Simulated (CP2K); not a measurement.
**CH9BOSi2 (SMILES [SiH3]BCO[SiH3]): AM1**

Aim: the energy difference between two shapes of CH9BOSi2 at AM1, from 2 runs. 

The calculation is run with CP2K 2026.2.

3 further runs of the same task are left out: 1 that didn't finish, 2 set aside as unsound or not needed.

### 1 The system as given

CH9BOSi2 has 14 atoms, charge 0, and is taken as a singlet. As SMILES, `[SiH3]BCO[SiH3]`. The shape is that of a GFN2-xTB optimisation. This is one conformer, not always the lowest.

Bond lengths: Si1–B2 1.960 Å, B2–C3 1.570 Å, C3–O4 1.414 Å, O4–Si5 1.616 Å, Si1–H6 1.475 Å, Si1–H7 1.474 Å, Si1–H8 1.466 Å, B2–H9 1.172 Å, C3–H10 1.101 Å, C3–H11 1.102 Å, Si5–H12 1.469 Å, Si5–H13 1.469 Å, Si5–H14 1.452 Å. Some angles: Si1–B2–C3 119.9°, B2–C3–O4 113.8°, C3–O4–Si5 129.8°, Si1–B2–H9 124.5°, C3–B2–H9 115.6°, B2–Si1–H6 113.0°, B2–Si1–H7 111.5°, B2–Si1–H8 116.2°, B2–C3–H10 111.1°, B2–C3–H11 109.6°.

### 2 The energy at AM1

The input, molecule.pdb:

```
HETATM    1 Si   MOL A   1      -2.210   0.731   0.389  1.00  0.00          SI
HETATM    2 B    MOL A   1      -0.419   1.448   0.735  1.00  0.00           B
HETATM    3 C    MOL A   1       0.848   0.651   0.262  1.00  0.00           C
HETATM    4 O    MOL A   1       0.544  -0.531  -0.453  1.00  0.00           O
HETATM    5 Si   MOL A   1       1.503  -1.763  -0.869  1.00  0.00          SI
HETATM    6 H    MOL A   1      -3.182   1.073   1.445  1.00  0.00           H
HETATM    7 H    MOL A   1      -2.786   1.292  -0.846  1.00  0.00           H
HETATM    8 H    MOL A   1      -2.309  -0.725   0.255  1.00  0.00           H
HETATM    9 H    MOL A   1      -0.205   2.463   1.281  1.00  0.00           H
HETATM   10 H    MOL A   1       1.499   1.278  -0.367  1.00  0.00           H
HETATM   11 H    MOL A   1       1.472   0.396   1.134  1.00  0.00           H
HETATM   12 H    MOL A   1       2.090  -2.398   0.318  1.00  0.00           H
HETATM   13 H    MOL A   1       2.616  -1.320  -1.719  1.00  0.00           H
HETATM   14 H    MOL A   1       0.538  -2.596  -1.564  1.00  0.00           H
END
```

The input, run.inp:

```
&GLOBAL
   PROJECT run
   RUN_TYPE ENERGY
   PRINT_LEVEL MEDIUM
&END GLOBAL

&FORCE_EVAL
   METHOD Quickstep
   &DFT
      &QS
         METHOD AM1
         EPS_DEFAULT 1.0E-10
         &SE
            &COULOMB
               CUTOFF [angstrom] 50
               RC_RANGE [angstrom] 0
            &END COULOMB
            &EXCHANGE
               CUTOFF [angstrom] 50
               RC_RANGE [angstrom] 0
            &END EXCHANGE
         &END SE
      &END QS
      ! no periodic images
      &POISSON
         PERIODIC NONE
         POISSON_SOLVER ANALYTIC
      &END POISSON
      &SCF
         SCF_GUESS ATOMIC
         EPS_SCF 1.0E-06
         MAX_SCF 150
         &DIAGONALIZATION
            ALGORITHM STANDARD
         &END DIAGONALIZATION
         &MIXING
            METHOD DIRECT_P_MIXING
            ALPHA 0.4
         &END MIXING
      &END SCF
      &PRINT
         &MOMENTS
            PERIODIC F
            REFERENCE COM
            MAX_MOMENT 1
         &END MOMENTS
         &MO ON
            ENERGIES T
            OCCUPATION_NUMBERS T
            NDIGITS 6
            &EACH
               QS_SCF 0
            &END EACH
            ADD_LAST NUMERIC
         &END MO
         &HIRSHFELD OFF
         &END HIRSHFELD
      &END PRINT
   &END DFT
   &SUBSYS
      &CELL
         ABC 13.8 13.1 11.2
         PERIODIC NONE
      &END CELL
      &TOPOLOGY
         COORD_FILE_NAME molecule.pdb
         COORD_FILE_FORMAT PDB
         CONN_FILE_FORMAT OFF
         &CENTER_COORDINATES
         &END CENTER_COORDINATES
      &END TOPOLOGY
   &END SUBSYS
&END FORCE_EVAL
```

Command:

```bash
OMP_NUM_THREADS=1 cp2k.psmp run.inp > run.out
```

What it wrote (excerpt; [...] marks lines left out):

```text
CP2K| version string:                                       CP2K version 2026.2
[...]
 GLOBAL| Method name                                                        CP2K
[...]
 GLOBAL| Run type                                                         ENERGY
[...]
                             - Atoms:                                         14
[...]
                             - Spherical basis functions:                     29
[...]
 Number of electrons:                                                         30
[...]
     1 P_Mix/Diag. 0.40E+00    0.0     0.85419155       -22.6166001773 -2.26E+01
[...]
    18 DIIS/Diag.  0.14E-06    0.0     0.00000063       -29.6895386320 -7.52E-12
  *** SCF run converged in    18 steps ***
  Core-core repulsion energy [eV]:                           2041.97832259108236
  Core Hamiltonian energy [eV]:                             -1226.81154954497902
  Two-electron integral energy [eV]:                        -3246.12041057287979
  Electronic energy [eV]:                                   -2849.87175483141891
  Total energy [eV]:                                         -807.89343224033644
  Atomic reference energy [eV]:                               806.81630533803173
  Heat of formation [kcal/mol]:                               -24.83913841962244
[...]
 SE_DIPOLE| Moment [Debye]         -1.37264268      -0.48333962      -0.40418937
 SE_DIPOLE| Derivative [a.u.]       0.00000000       0.00000000       0.00000000
 ENERGY| Total FORCE_EVAL ( QS ) energy [hartree]            -29.689538632034072
[...]
```

Run time: 0.44 s. Hardware: 1 thread of Arm Neoverse N1, shared host; peak memory 0.14 GiB.

### 3 The distorted shape

The input, molecule.pdb:

```
HETATM    1 Si   MOL A   1      -2.323   0.667   0.266  1.00  0.00          SI
HETATM    2 B    MOL A   1      -0.526   1.516   0.796  1.00  0.00           B
HETATM    3 C    MOL A   1       0.833   0.667   0.172  1.00  0.00           C
HETATM    4 O    MOL A   1       0.750  -0.574  -0.405  1.00  0.00           O
HETATM    5 Si   MOL A   1       1.554  -1.603  -0.851  1.00  0.00          SI
HETATM    6 H    MOL A   1      -3.108   1.064   1.355  1.00  0.00           H
HETATM    7 H    MOL A   1      -2.799   1.325  -0.835  1.00  0.00           H
HETATM    8 H    MOL A   1      -2.208  -0.772   0.173  1.00  0.00           H
HETATM    9 H    MOL A   1      -0.127   2.458   1.382  1.00  0.00           H
HETATM   10 H    MOL A   1       1.468   1.203  -0.434  1.00  0.00           H
HETATM   11 H    MOL A   1       1.423   0.236   1.151  1.00  0.00           H
HETATM   12 H    MOL A   1       2.002  -2.352   0.320  1.00  0.00           H
HETATM   13 H    MOL A   1       2.632  -1.279  -1.600  1.00  0.00           H
HETATM   14 H    MOL A   1       0.593  -2.636  -1.552  1.00  0.00           H
END
```

The input, job.inp:

```
&GLOBAL
   PROJECT job
   RUN_TYPE ENERGY
   PRINT_LEVEL MEDIUM
&END GLOBAL

&FORCE_EVAL
   METHOD QS
   &DFT
      CHARGE 0
      MULTIPLICITY 1
      &QS
         METHOD AM1
         EPS_DEFAULT 1.0E-10
         &SE
            &COULOMB
               CUTOFF [angstrom] 50
               RC_RANGE [angstrom] 0
            &END COULOMB
            &EXCHANGE
               CUTOFF [angstrom] 50
               RC_RANGE [angstrom] 0
            &END EXCHANGE
         &END SE
      &END QS
      &POISSON
         PERIODIC NONE
         POISSON_SOLVER ANALYTIC
      &END POISSON
      &SCF
         SCF_GUESS ATOMIC
         EPS_SCF 1.0E-06
         MAX_SCF 150
         &DIAGONALIZATION
            ALGORITHM STANDARD
         &END DIAGONALIZATION
         &MIXING
            METHOD DIRECT_P_MIXING
            ALPHA 0.4
         &END MIXING
      &END SCF
      &PRINT
         &MOMENTS
            PERIODIC F
            REFERENCE COM
            MAX_MOMENT 1
         &END MOMENTS
         &MO ON
            ENERGIES T
            OCCUPATION_NUMBERS T
            NDIGITS 6
            &EACH
               QS_SCF 0
            &END EACH
            ADD_LAST NUMERIC
         &END MO
         &HIRSHFELD OFF
         &END HIRSHFELD
      &END PRINT
   &END DFT
   &SUBSYS
      &CELL
         ABC [angstrom] 13.7 13.1 11
         PERIODIC NONE
      &END CELL
      &TOPOLOGY
         COORD_FILE_NAME molecule.pdb
         COORD_FILE_FORMAT PDB
         CONN_FILE_FORMAT OFF
         &CENTER_COORDINATES
         &END CENTER_COORDINATES
      &END TOPOLOGY
   &END SUBSYS
&END FORCE_EVAL
```

Command:

```bash
OMP_NUM_THREADS=1 cp2k.psmp -i job.inp > job.out 2>&1
```

What it wrote (excerpt; [...] marks lines left out):

```text
CP2K| version string:                                       CP2K version 2026.2
[...]
 GLOBAL| Method name                                                        CP2K
[...]
 GLOBAL| Run type                                                         ENERGY
[...]
                             - Atoms:                                         14
[...]
                             - Spherical basis functions:                     29
[...]
 Number of electrons:                                                         30
[...]
     1 P_Mix/Diag. 0.40E+00    0.0     0.83066867       -22.3708329915 -2.24E+01
[...]
    18 DIIS/Diag.  0.48E-07    0.0     0.00000014       -29.5015119593 -2.61E-12
  *** SCF run converged in    18 steps ***
  Core-core repulsion energy [eV]:                           2063.41740700121500
  Core Hamiltonian energy [eV]:                             -1226.78721334241573
  Two-electron integral energy [eV]:                        -3278.81431986282269
  Electronic energy [eV]:                                   -2866.19437327382730
  Total energy [eV]:                                         -802.77696627261219
  Atomic reference energy [eV]:                               806.81630533803173
  Heat of formation [kcal/mol]:                                93.14937910757328
[...]
 SE_DIPOLE| Moment [Debye]          0.50039945      -2.31408399      -0.40203868
 SE_DIPOLE| Derivative [a.u.]       0.00000000       0.00000000       0.00000000
 ENERGY| Total FORCE_EVAL ( QS ) energy [hartree]            -29.501511959274779
[...]
```

Wall time 0.44 s (1 thread of Arm Neoverse N1, shared host); peak memory 0.14 GiB.

### 4 Summary of results

At AM1:

| quantity | value |
| --- | --- |
| first shape: total energy | -29.68954 Eh |
| first shape: dipole moment | 1.51 D |
| first shape: HOMO energy | -10.33 eV |
| first shape: heat of formation | -24.8 kcal/mol |
| distorted shape: total energy | -29.50151 Eh |
| distorted shape: dipole moment | 2.40 D |
| distorted shape: HOMO energy | -9.67 eV |
| distorted shape: heat of formation | 93.1 kcal/mol |
| energy change with the atoms displaced | 5.116 eV |

With the atoms displaced the energy rises by 5.12 eV (494 kJ/mol). The first shape isn't relaxed at this level, so the change isn't measured from a minimum.
